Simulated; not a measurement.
# BTe: what a guessed cell relaxes into, part 2 of 2

Aim: relax a trial structure of BTe and see where it ends.

DFT PBE, scalar-relativistic, plane waves, PAW.

## (4) Relaxation on the finer mesh

The end of the coarse run is made exact in the group found at a tolerance of 0.06 Å and reduced to its primitive cell.

The input, input.yaml:

```yaml
crystal:
  lattice:
    - [0.0, 2.5439020557, 2.5439020557]
    - [2.5439020557, 0.0, 2.5439020557]
    - [2.5439020557, 2.5439020557, 0.0]
  atoms:
    - { symbol: B, position: [0.5, 0.5, 0.5] }
    - { symbol: Te, position: [0.0, 0.0, 0.0] }
basis:
  ecutwfc: 420
kpoints:
  mp_grid: { grid: [18, 18, 18] }
hamiltonian:
  xc: pbe
scf:
  occupations: { method: gaussian, width: 0.1 }
output:
  forces: true
  stress: true
  eigenvalues: true
  write_density: true
  write_potential: true
  elf: true
  volumetric_format: npy
relax:
  adjacent_minimum: "off"
  f_tol: 0.01
  max_steps: 80
  cell: { stress_tol: 0.05 }
```

On the command line:

```
$ dft run input.yaml --threads 1 --pin off --max-ram 2048MiB --backend cpu --events-out ev --progress --plain --runs-dir out
```

The program printed:

```text
Warning: RAYON_NUM_THREADS=1 ignored (pool sized by the plan → 1); use --threads N
Engine: dft, x86_64-unknown-linux-gnu
Pseudopotentials: kind: paw
Pseudopotential: B, paw, valence charge 3, recommended cutoff 420 eV (normal), B.paw
Pseudopotential: Te, paw, valence charge 16, recommended cutoff 420 eV (normal), Te.paw
Functional definition: PBE
  parameter kappa = 0.804
  parameter beta = 0.06672455060314922
  exchange = pbe_x(kappa = kappa, mu = beta*pi^2/3)
  correlation = pbe_c(beta = beta)
Crystal: 2 atoms, lattice volume = 32.925 Å³
Basis set: ecut = 420 eV, 645 PW (Γ), exchange–correlation on 50×50×50 points (8 copies of the dense FFT grid, shifted against one another)
Bands: 14, of which v1, the nominal top of the filled ones, is band 10 counted from 1 (9 counted from 0)
Symmetry: 48 space group operations
Space group: Fm-3m (ITA 225), of the structure as read, at distance tolerance 3.2e-5 Å
k-points: 195 of 5832
Non-local potential: B, projectors of the file, l = 0: 2, l = 1: 2, l = 2: 1
Non-local potential: Te, projectors of the file, l = 0: 2, l = 1: 2, l = 2: 2, l = 3: 2
PAW form: soft (Blöchl's): semilocal exchange-correlation on the pseudo side does not see the compensation charge
PAW one-centre angular grid: B, 110 points (default); XC on 64 Gauss nodes
PAW one-centre angular grid: Te, 590 points (default); XC on 64 Gauss nodes
Initial density: superposition of atomic densities (neutral atoms: chi_scale 0, normalization atom), corrected by the library's trained network
Initial wavefunctions: pseudopotential atomic-orbital guess
Functional: x = pbe(κ = 0.804, μ = 0.2195149727645171), c = pbe(β = 0.06672455060314922)
SCF iter   1: F=—  HF=-7133.768714 eV  |F-HF|=—  |Δ(HF+E_count)|=         —  Δρ=1.15e-3  dr2=2.26e-4  ethr=1.77e-3  ⟨swp⟩=5.1  Hψ=15185  notcnv=0
preconditioner: auto → Kerker (q_TF=auto, 2.489 Å⁻¹)  [metal: Δε(μ)=0.021 eV  Ē_g=10.946 eV  σ=0.100 eV  W_gap=0.12  n_scr=14 (ndim 8)  ℏωp=19.4 eV  f_vac=0.000  D(μ)=0.62/eV (n_scr^D=0)]
SCF iter   2: F=—  HF=-7133.768396 eV  |F-HF|=—  |Δ(HF+E_count)|=   3.18e-4  Δρ=6.74e-4  dr2=4.84e-5  ethr=1.19e-6  ⟨swp⟩=2.2  Hψ=6017  notcnv=0
SCF iter   3: F=—  HF=-7133.768530 eV  |F-HF|=—  |Δ(HF+E_count)|=   1.35e-4  Δρ=3.47e-4  dr2=1.49e-5  ethr=2.55e-7  ⟨swp⟩=3.0  Hψ=4681  notcnv=0
SCF iter   4: F=—  HF=-7133.768589 eV  |F-HF|=—  |Δ(HF+E_count)|=   5.89e-5  Δρ=5.83e-5  dr2=1.32e-6  ethr=7.87e-8  ⟨swp⟩=2.5  Hψ=4074  notcnv=0
iter 5 did not close the SCF: its close was put off for the readings that it lacked (scf_convergence_deferred on its scf_iter line)
SCF iter   5: F=-7133.768590 eV  HF=-7133.768590 eV  |F-HF|=7.90e-9  |Δ(HF+E_count)|=   6.11e-7  Δρ=9.55e-6  dr2=3.07e-8  ethr=6.96e-9  ⟨swp⟩=2.0  Hψ=4500  notcnv=0
SCF iter   6: F=-7133.768590 eV  HF=-7133.768590 eV  |F-HF|=9.40e-9  |Δ(HF+E_count)|=   9.17e-9  Δρ=3.84e-6  dr2=7.86e-9  ethr=1.62e-10  ⟨swp⟩=7.1  Hψ=16645  notcnv=0
SCF 1 converged in 6 iterations: F = -7133.768590 eV  dr2 = 7.86e-9
relax step   1: F+E_penalty+E_count = -7133.76858980 eV  Δ(F+E_penalty+E_count) = +0.000e0 eV  max|allowed force component| = 1.775e-30 eV/Å  Δτ_max = 0.0000 Å  P = +0.309 GPa  Ω = 32.925 Å³  (6 SCF iters, dr2 threshold 1.00e-7 eV, accepted)
Crystal: 2 atoms, lattice volume = 33.119 Å³
Initial density: handed on by an earlier stage of this run
Initial wavefunctions: those handed on with the density
iter 1 solved again at ethr=1.77e-6 eV; its pass at ethr=3.10e-3 eV (dr2=3.37e-4 eV) is discarded
SCF iter   1: F=—  HF=-7133.768611 eV  |F-HF|=—  |Δ(HF+E_count)|=         —  Δρ=7.74e-4  dr2=3.51e-4  ethr=1.77e-6  ⟨swp⟩=2.7  Hψ=17046  notcnv=0
preconditioner: auto → Kerker (q_TF=auto, 2.487 Å⁻¹)  [metal: Δε(μ)=0.022 eV  Ē_g=10.904 eV  σ=0.100 eV  W_gap=0.12  n_scr=14 (ndim 8)  ℏωp=19.4 eV  f_vac=0.000  D(μ)=0.61/eV (n_scr^D=0)]
SCF iter   2: F=—  HF=-7133.768527 eV  |F-HF|=—  |Δ(HF+E_count)|=   8.33e-5  Δρ=3.20e-4  dr2=5.89e-5  ethr=1.77e-6  ⟨swp⟩=1.0  Hψ=2730  notcnv=0
SCF iter   3: F=—  HF=-7133.768513 eV  |F-HF|=—  |Δ(HF+E_count)|=   1.45e-5  Δρ=7.50e-5  dr2=1.94e-6  ethr=3.10e-7  ⟨swp⟩=1.9  Hψ=3008  notcnv=0
SCF iter   4: F=-7133.768514 eV  HF=-7133.768514 eV  |F-HF|=5.70e-8  |Δ(HF+E_count)|=   5.42e-7  Δρ=2.09e-5  dr2=1.84e-7  ethr=1.05e-9  ⟨swp⟩=10.3  Hψ=19130  notcnv=0
SCF 2 converged in 4 iterations: F = -7133.768514 eV  dr2 = 1.84e-7
relax step   2: F+E_penalty+E_count = -7133.76851356 eV  Δ(F+E_penalty+E_count) = +7.625e-5 eV  max|allowed force component| = 1.709e-30 eV/Å  Δτ_max = 0.0000 Å  P = -0.250 GPa  Ω = 33.119 Å³  energy of the carried Pulay correction = -1.100e-4 eV  (4 SCF iters, dr2 threshold 2.00e-7 eV, accepted)
Crystal: 2 atoms, lattice volume = 33.032 Å³
iter 1 solved again at ethr=3.49e-7 eV; its pass at ethr=3.10e-3 eV (dr2=6.63e-5 eV) is discarded
SCF iter   1: F=—  HF=-7133.768652 eV  |F-HF|=—  |Δ(HF+E_count)|=         —  Δρ=3.43e-4  dr2=6.88e-5  ethr=3.49e-7  ⟨swp⟩=2.7  Hψ=17074  notcnv=0
preconditioner: auto → Kerker (q_TF=auto, 2.488 Å⁻¹)  [metal: Δε(μ)=0.021 eV  Ē_g=10.918 eV  σ=0.100 eV  W_gap=0.12  n_scr=14 (ndim 8)  ℏωp=19.4 eV  f_vac=0.000  D(μ)=0.62/eV (n_scr^D=0)]
SCF iter   2: F=—  HF=-7133.768634 eV  |F-HF|=—  |Δ(HF+E_count)|=   1.83e-5  Δρ=1.37e-4  dr2=1.10e-5  ethr=3.49e-7  ⟨swp⟩=1.0  Hψ=2730  notcnv=0
SCF iter   3: F=—  HF=-7133.768631 eV  |F-HF|=—  |Δ(HF+E_count)|=   2.66e-6  Δρ=2.72e-5  dr2=2.35e-7  ethr=5.78e-8  ⟨swp⟩=1.9  Hψ=3038  notcnv=0
SCF iter   4: F=-7133.768631 eV  HF=-7133.768631 eV  |F-HF|=6.95e-9  |Δ(HF+E_count)|=   5.27e-8  Δρ=8.06e-6  dr2=2.61e-8  ethr=8.24e-10  ⟨swp⟩=8.8  Hψ=16543  notcnv=0
SCF 3 converged in 4 iterations: F = -7133.768631 eV  dr2 = 2.61e-8
relax step   3: F+E_penalty+E_count = -7133.76863129 eV  Δ(F+E_penalty+E_count) = -1.177e-4 eV  max|allowed force component| = 2.169e-30 eV/Å  Δτ_max = 0.0000 Å  P = -0.001 GPa  Ω = 33.032 Å³  energy of the carried Pulay correction = -6.071e-5 eV  (4 SCF iters, dr2 threshold 1.56e-7 eV, accepted)
Initial wavefunctions: pseudopotential atomic-orbital guess (no wavefunctions were taken with the density)
iter 1 solved again at ethr=2.01e-7 eV; its pass at ethr=3.10e-3 eV (dr2=3.81e-5 eV) is discarded
SCF iter   1: F=—  HF=-7133.768698 eV  |F-HF|=—  |Δ(HF+E_count)|=         —  Δρ=9.70e-6  dr2=2.81e-8  ethr=2.01e-7  ⟨swp⟩=3.0  Hψ=22074  notcnv=0
preconditioner: auto → Kerker (q_TF=auto, 2.488 Å⁻¹)  [metal: Δε(μ)=0.021 eV  Ē_g=10.919 eV  σ=0.100 eV  W_gap=0.12  n_scr=14 (ndim 8)  ℏωp=19.4 eV  f_vac=0.000  D(μ)=0.61/eV (n_scr^D=0)]
SCF iter   2: F=—  HF=-7133.768696 eV  |F-HF|=—  |Δ(HF+E_count)|=   2.19e-6  Δρ=6.47e-6  dr2=1.42e-8  ethr=1.48e-10  ⟨swp⟩=2.5  Hψ=4281  notcnv=0
SCF iter   3: F=—  HF=-7133.768696 eV  |F-HF|=—  |Δ(HF+E_count)|=   6.96e-9  Δρ=1.21e-6  dr2=5.56e-10  ethr=7.49e-11  ⟨swp⟩=2.1  Hψ=3527  notcnv=0
SCF iter   4: F=-7133.768696 eV  HF=-7133.768696 eV  |F-HF|=5.73e-11  |Δ(HF+E_count)|=  2.89e-10  Δρ=4.58e-7  dr2=1.63e-11  ethr=1.00e-12  ⟨swp⟩=5.3  Hψ=14679  notcnv=0
SCF 4 converged in 4 iterations: F = -7133.768696 eV  dr2 = 1.63e-11
relax step   4: F+E_penalty+E_count = -7133.76869590 eV  Δ(F+E_penalty+E_count) = -6.462e-5 eV  max|allowed force component| = 7.724e-31 eV/Å  Δτ_max = 0.0000 Å  P = -0.000 GPa  Ω = 33.032 Å³  stress off target by 2.72e-4 GPa  SCF on the basis re-selected at this cell (its energy is not comparable with the rows above)  (4 SCF iters)
basis re-selected at this cell: Δ(F+E_penalty+E_count) = -6.462e-5 eV, ΔP = +0.001 GPa vs the last step (what re-selecting the basis moved, of the pressure what is left beyond the Pulay correction that the steps carried, after the strain that the cell walked since its last selection, with what the two solves' SCF thresholds leave and, on support functions, any second-order correction that the steps lacked; it is no measure of the basis error at this ecutwfc). This SCF's stress stands 2.72e-4 GPa from its target on what of the cell is left free (relax.cell.stress_tol is 5.00e-2 GPa) and its largest allowed force component is 7.72e-31 eV/Å (relax.f_tol is 1.00e-2 eV/Å): within both
SCF converged after 4 iterations
Free energy (F): -7133.768696 eV
Harris-Foulkes:  -7133.768696 eV  (|F-HF|=5.73e-11)
Internal energy: -7133.765621 eV  (E = F + TS)
E sigma→0 (E₀):  -7133.767159 eV
Entropy (-TS):   -0.003075 eV (-1.537 meV/atom)
Fermi energy:    12.595501 eV
--- Per-component energies (eV) ---
  E_band       = -191.438341
  E_kinetic    = 223.679120
  E_local      = -1002.855579  (includes V_loc(G=0)·N_el)
  E_nonlocal   = -297.258285
  E_hartree    = 704.426989
  E_xc         = -155.328018
  E_vxc        = -141.016969  (∫ρ·V_xc dr)
  E_paw        = -4741.053454  (= ΣΔE_a)
  E_vpaw       = -382.840332  (= ΣTr[D̂ρ^β])
  E_aug_tail   = -0.000233  (compensation charges beyond the density's cutoff)
  E_ewald      = -1865.376162
  E_smearing   = -0.003075  (= −TS)
  E_closure    = -0.000000  (closes the sum)
  Σ components = -7133.768696   (vs F -7133.768696, Δ=0.00e0)
--- Forces (eV/Å), atoms counted from 1 ---
  atom   1  B      0.00000000    -0.00000000    -0.00000000
  atom   2  Te    -0.00000000     0.00000000     0.00000000
  max |Σ_I F_I| component: 8.87e-31 eV/Å
--- Stress (GPa, compression-positive) ---
       -0.000272      -0.000000      -0.000000
       -0.000000      -0.000272       0.000000
       -0.000000      -0.000000      -0.000272
  P = ⅓ Tr σ = -0.0003 GPa (-0.003 kbar)
--- Band table (eV; the first three rows and the last of 195) ---
  k-point 0: bands = ["-25.0477", "-25.0477", "-25.0477", "-25.0304", "-25.0304", "-2.6202", "11.3964", "11.3964", "11.3964", "12.8458", "17.7033", "17.7033", "17.7033", "19.6296"]
  k-point 1: bands = ["-25.0475", "-25.0474", "-25.0474", "-25.0304", "-25.0304", "-2.5718", "10.8158", "11.3978", "11.3978", "13.2786", "17.4847", "17.4847", "17.5973", "19.4735"]
  k-point 2: bands = ["-25.0472", "-25.0465", "-25.0465", "-25.0304", "-25.0304", "-2.4272", "9.7580", "11.4051", "11.4051", "13.8929", "16.9390", "16.9390", "17.3180", "19.3145"]
  k-point 194: bands = ["-25.0436", "-25.0389", "-25.0365", "-25.0277", "-25.0264", "1.4441", "5.4713", "6.0823", "6.6077", "13.5746", "15.2084", "18.9041", "20.1140", "21.1266"]
--- Relaxed structure (3 steps of the walk, 3 accepted, 1 SCFs on fresh bases) ---
  F+E_penalty+E_count = -7133.76869590 eV   max|allowed force component| = 7.724e-31 eV/Å   (the final SCF, on the basis selected at the relaxed cell)
  cell:  # Å, volume = 33.0321 Å³
    - [-1.7833802115134564e-34, 2.5466462178897564, 2.5466462178897564]
    - [2.5466462178897564, 1.1464234766773356e-34, 2.5466462178897564]
    - [2.5466462178897564, 2.5466462178897564, -6.369567348361208e-35]
  atoms:
    - { symbol: B, position: [0.5, 0.5, 0.5] }
    - { symbol: Te, position: [2.4644436252435207e-37, -2.464443625247331e-37, -2.2179992627123566e-36] }
```

Run time: 19 s. Hardware: 1 thread of Intel Xeon Platinum 8488C (Sapphire Rapids), shared host; peak memory 0.45 GiB.

Relaxation path:

```
step  energy from step 1 (eV/cell)  largest force component (eV/Å)  pressure (GPa)  volume (Å³)
   1                        0.0000                          0.0000            0.31        32.93
   2                        0.0001                          0.0000           -0.25        33.12
   3                        0.0000                          0.0000            0.00        33.03
   4                       -0.0001                          0.0000            0.00        33.03
```

Step 1 is the start. Step 4 repeats the geometry before it on a plane-wave basis chosen anew for that cell, so its energy need not be comparable with the rows above.

Lengths and angles in the start's conventional setting:

|  | before | after | change |
| --- | --- | --- | --- |
| a (Å) | 5.088 | 5.093 | +0.1 % |
| b (Å) | 5.088 | 5.093 | +0.1 % |
| c (Å) | 5.088 | 5.093 | +0.1 % |
| volume (Å³/atom) | 16.46 | 16.52 | +0.3 % |
| shortest distance (Å) | 2.544 | 2.547 | +0.1 % |
| space group (0.01 Å) | Fm-3m | Fm-3m | same |

Forces and stress were held to the start's 48 operations: a distortion of lower symmetry was not tested.

The maps below are laid out on this run's own conventional cell (a, b, c = 5.093, 5.093, 5.093 Å).

Density in a lattice plane of the grid's cell (edges 5.09 and 5.09 Å, at 0.000 of the third edge), which holds B and Te.

Ten even steps from ' ' (0.14 e/Å³) to '@' (17.56 e/Å³):
```
##**--..                                  ..--**
--::..                                      ..::
                                                
                                                
                                                
                                                
                                                
                    ..::--::..                  
                  ..--**##**--..                
                  ..==%%@@%%==..                
                  ..--**##**--..                
                    ..::--::..                  
                                                
                                                
                                                
                                                
                                                
--::..                                      ..::
##**--..                                  ..--**
@@%%==..                                  ..==%%
```
Columns run along the first of these edges and rows up along the second, over one cell in 24 and 20 even steps from the bottom left corner. Atoms in the plane (fractional): B at (0.00, 0.50), B at (0.50, 1.00), Te at (0.00, 0.00), Te at (0.50, 0.50).

ELF in the same plane.

Ten even steps from ' ' (0.01) to '@' (0.76):
```
    ..==**##%%%%@@@@++::..::++@@@@%%%%##**==..  
..::--++******##%%%%%%##**##%%%%%%##******++--::
++++******++====++##@@@@@@@@@@##++====++******++
####****++--::::==**%%@@@@@@%%**==::::--++****##
%%%%##**==::..::==**##%%%%%%##**==::..::==**##%%
@@@@%%**==::::--++****######****++--::::==**%%@@
@@@@@@##++====++******++++++******++====++##@@@@
**##%%%%%%##******++--::..::--++******##%%%%%%##
..::++@@@@%%%%##**==..      ..==**##%%%%@@@@++::
    ==%%@@@@%%##**--    ++    --**##%%@@@@%%==  
..::++@@@@%%%%##**==..      ..==**##%%%%@@@@++::
**##%%%%%%##******++--::..::--++******##%%%%%%##
@@@@@@##++====++******++++++******++====++##@@@@
@@@@%%**==::::--++****######****++--::::==**%%@@
%%%%##**==::..::==**##%%%%%%##**==::..::==**##%%
####****++--::::==**%%@@@@@@%%**==::::--++****##
++++******++====++##@@@@@@@@@@##++====++******++
..::--++******##%%%%%%##**##%%%%%%##******++--::
    ..==**##%%%%@@@@++::..::++@@@@%%%%##**==..  
++    --**##%%@@@@%%==      ==%%@@@@%%##**--    
```
Columns run along the first of these edges and rows up along the second, over one cell in 24 and 20 even steps from the bottom left corner. Atoms in the plane (fractional): B at (0.00, 0.50), B at (0.50, 1.00), Te at (0.00, 0.00), Te at (0.50, 0.50).

Both are smooth fields of the valence electrons: close to the nuclei they are not physical.

Maxima of ELF outside the ion cores: 0.77 in the shell around B, 0.8 Å from B.

## (5) Summary of results

What follows sums up all 2 parts. Changes of volume or cell count from the first structure of part 1.

```
                              quantity                                                                      value
symmetry at the end (tolerance 0.05 Å)                                                space group Fm-3m (No. 225)
                     conventional cell  a = 5.093 Å, b = 5.093 Å, c = 5.093 Å, α = 90.00°, β = 90.00°, γ = 90.00°
                                volume                                                              16.52 Å³/atom
              energy over the elements                                                              +1.05 eV/atom
                       gap on the mesh                                                               none (metal)
```

The symmetry goes from space group R-3m (No. 166) to space group Fm-3m (No. 225), and the volume per atom shrinks by 4.6 % from the first guess. The formation energy is positive, so the separate elements lie lower. No finished test with a distortion of lower symmetry is shown, so the end may be a saddle point. Spin-orbit coupling is left out for Te.
